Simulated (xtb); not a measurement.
# CH7FOSi2 (SMILES C[SiH2]O[SiH2]F): GFN2-xTB

We compute a geometry optimisation of CH7FOSi2. 

The calculation is run with xtb 6.7.1.

3 further runs of the same task are left out: 1 that didn't finish, 2 set aside as unsound or not needed.

## (1) The structure to begin with

CH7FOSi2 has 12 atoms, charge 0, and is taken as a singlet. SMILES: `C[SiH2]O[SiH2]F`. The coordinates come from a PBE0-D4/def2-TZVP relaxation. This is one conformer, not always the lowest. The run starts from this shape.

Bond lengths: C1–Si2 1.856 Å, Si2–O3 1.648 Å, O3–Si4 1.614 Å, Si4–F5 1.597 Å, C1–H6 1.092 Å, C1–H7 1.093 Å, C1–H8 1.093 Å, Si2–H9 1.489 Å, Si2–H10 1.485 Å, Si4–H11 1.477 Å, Si4–H12 1.480 Å. Some angles: C1–Si2–O3 110.3°, Si2–O3–Si4 146.6°, O3–Si4–F5 109.5°, C1–Si2–H9 110.6°, C1–Si2–H10 111.2°, O3–Si2–H9 108.7°, O3–Si2–H10 106.9°, Si2–C1–H6 110.9°, Si2–C1–H7 110.8°, Si2–C1–H8 110.4°.

## (2) A structure relaxation at GFN2-xTB

Contents of .CHRG:

```
0
```

Contents of .UHF:

```
0
```

Contents of start.xyz:

```xyz
12
start
C     -1.89220000     0.26130000    -0.26140000
Si    -0.46850000    -0.86810000    -0.64050000
O      0.77760000    -0.58720000     0.40060000
Si     2.00870000     0.37740000     0.79860000
F      1.47260000     1.86710000     1.00950000
H     -2.25320000     0.10550000     0.75780000
H     -1.59530000     1.30790000    -0.36290000
H     -2.72130000     0.07320000    -0.94910000
H      0.01470000    -0.65360000    -2.03210000
H     -0.85370000    -2.29250000    -0.47700000
H      2.57920000    -0.07860000     2.08210000
H      3.00830000     0.43240000    -0.29160000
```

Launch:

```console
$ xtb start.xyz --opt vtight | tee xtb.out
```

Output:

```text
* xtb version 6.7.1
[...]
          :  # basis functions                  39          :
[...]
          :  # electrons                        32          :
[...]
          :  Hamiltonian                  GFN2-xTB          :
[...]
          :  net charge                          0          :
          :  unpaired electrons                  0          :
[...]
   *** convergence criteria satisfied after 12 iterations ***
[...]
   *** GEOMETRY OPTIMIZATION CONVERGED AFTER 103 ITERATIONS ***
[...]
   *** convergence criteria satisfied after 3 iterations ***
[...]
         ::                     SUMMARY                     ::
         :::::::::::::::::::::::::::::::::::::::::::::::::::::
         :: total energy             -18.145944496286 Eh    ::
         :: gradient norm              0.000030142946 Eh/a0 ::
         :: HOMO-LUMO gap              5.824489385217 eV    ::
         ::.................................................::
         :: SCC energy               -18.290295497832 Eh    ::
         :: -> isotropic ES            0.063049950432 Eh    ::
         :: -> anisotropic ES          0.000975478326 Eh    ::
         :: -> anisotropic XC          0.000975078916 Eh    ::
         :: -> dispersion             -0.007175139247 Eh    ::
         :: repulsion energy           0.144351001546 Eh    ::
         :: add. restraining           0.000000000000 Eh    ::
         :: total charge               0.000000000000 e     ::
         :::::::::::::::::::::::::::::::::::::::::::::::::::::
[...]
        16        2.0000           -0.4039065             -10.9909 (HOMO)
        17                         -0.1898605              -5.1664 (LUMO)
[...]
     #   Z          covCN         q      C6AA      α(0)
     1   6 C        3.650    -0.205    24.927     7.171
     2  14 Si       3.537     0.531    98.600    19.146
     3   8 O        1.540    -0.441    21.750     6.291
     4  14 Si       3.374     0.590   107.044    20.506
     5   9 F        0.705    -0.281    12.113     4.110
     6   1 H        0.925     0.039     2.469     2.457
     7   1 H        0.925     0.042     2.417     2.431
     8   1 H        0.925     0.025     2.666     2.553
     9   1 H        0.918    -0.081     4.934     3.474
    10   1 H        0.918    -0.083     5.000     3.497
    11   1 H        0.922    -0.068     4.559     3.339
    12   1 H        0.922    -0.068     4.550     3.336
[...]
     #   Z sym  total        # sym  WBO       # sym  WBO       # sym  WBO
 ---------------------------------------------------------------------------
     1   6 C    3.981 --     8 H    0.995     6 H    0.983     7 H    0.983
                             2 Si   0.918
     2  14 Si   3.796 --     3 O    1.028     1 C    0.918     9 H    0.885
                            10 H    0.885
     3   8 O    2.356 --     4 Si   1.150     2 Si   1.028
     4  14 Si   4.044 --     3 O    1.150     5 F    1.074    12 H    0.886
                            11 H    0.885
     5   9 F    1.176 --     4 Si   1.074
     6   1 H    0.998 --     1 C    0.983
     7   1 H    0.998 --     1 C    0.983
     8   1 H    0.999 --     1 C    0.995
     9   1 H    0.993 --     2 Si   0.885
    10   1 H    0.993 --     2 Si   0.885
[...]
molecular dipole:
                 x           y           z       tot (Debye)
 q only:       -0.090      -0.630      -0.022
   full:       -0.175      -0.454       0.073       1.250
molecular quadrupole (traceless):
[...]
          | TOTAL ENERGY              -18.145944496286 Eh   |
          | GRADIENT NORM               0.000030142946 Eh/α |
          | HOMO-LUMO GAP               5.824489385217 eV   |
           -------------------------------------------------
[...]
```

Standard error:

```text
normal termination of xtb
```

Run time: 1.6 s. Hardware: 1 thread of Intel Xeon at 2.50GHz (Skylake/Cascade Lake), shared host.

Step by step:

| step | energy from the first frame kept (eV) |
| --- | --- |
| 0 | 0.0000 |
| 5 | -0.0919 |
| 10 | -0.1005 |
| 15 | -0.1015 |
| 20 | -0.1019 |
| 25 | -0.1020 |
| 30 | -0.1023 |
| 35 | -0.1024 |
| 40 | -0.1026 |
| 45 | -0.1027 |
| 50 | -0.1028 |
| 55 | -0.1029 |
| 60 | -0.1030 |
| 65 | -0.1030 |
| 70 | -0.1030 |
| 75 | -0.1031 |
| 80 | -0.1031 |
| 85 | -0.1031 |
| 90 | -0.1031 |
| 95 | -0.1031 |
| 100 | -0.1032 |
| 102 | -0.1032 |

After the run. Bond lengths: C1–Si2 1.894 Å, Si2–O3 1.633 Å, O3–Si4 1.603 Å, Si4–F5 1.607 Å, C1–H6 1.087 Å, C1–H7 1.087 Å, C1–H8 1.086 Å, Si2–H9 1.464 Å, Si2–H10 1.463 Å, Si4–H11 1.450 Å, Si4–H12 1.449 Å. Some angles: C1–Si2–O3 109.8°, Si2–O3–Si4 160.3°, O3–Si4–F5 108.1°, C1–Si2–H9 112.0°, C1–Si2–H10 112.6°, O3–Si2–H9 105.7°, O3–Si2–H10 103.4°, Si2–C1–H6 111.4°, Si2–C1–H7 111.1°, Si2–C1–H8 111.4°.

## (3) Summary of results

Level: GFN2-xTB.

| quantity | value |
| --- | --- |
| total energy at the end | -18.14594 Eh |
| dipole moment | 1.25 D |
| HOMO energy | -10.99 eV |
| LUMO energy | -5.17 eV |
| HOMO–LUMO gap | 5.82 eV |
| dispersion energy | -18.84 kJ/mol |
| mean polarisability (D4 model) | 78.3 bohr³ |

At the final geometry: Bond lengths: C1–Si2 1.894 Å, Si2–O3 1.633 Å, O3–Si4 1.603 Å, Si4–F5 1.607 Å, C1–H6 1.087 Å, C1–H7 1.087 Å, C1–H8 1.086 Å, Si2–H9 1.464 Å, Si2–H10 1.463 Å, Si4–H11 1.450 Å, Si4–H12 1.449 Å. Some angles: C1–Si2–O3 109.8°, Si2–O3–Si4 160.3°, O3–Si4–F5 108.1°, C1–Si2–H9 112.0°, C1–Si2–H10 112.6°, O3–Si2–H9 105.7°, O3–Si2–H10 103.4°, Si2–C1–H6 111.4°, Si2–C1–H7 111.1°, Si2–C1–H8 111.4°. The optimisation took 103 steps and changed the energy by -0.103 eV.
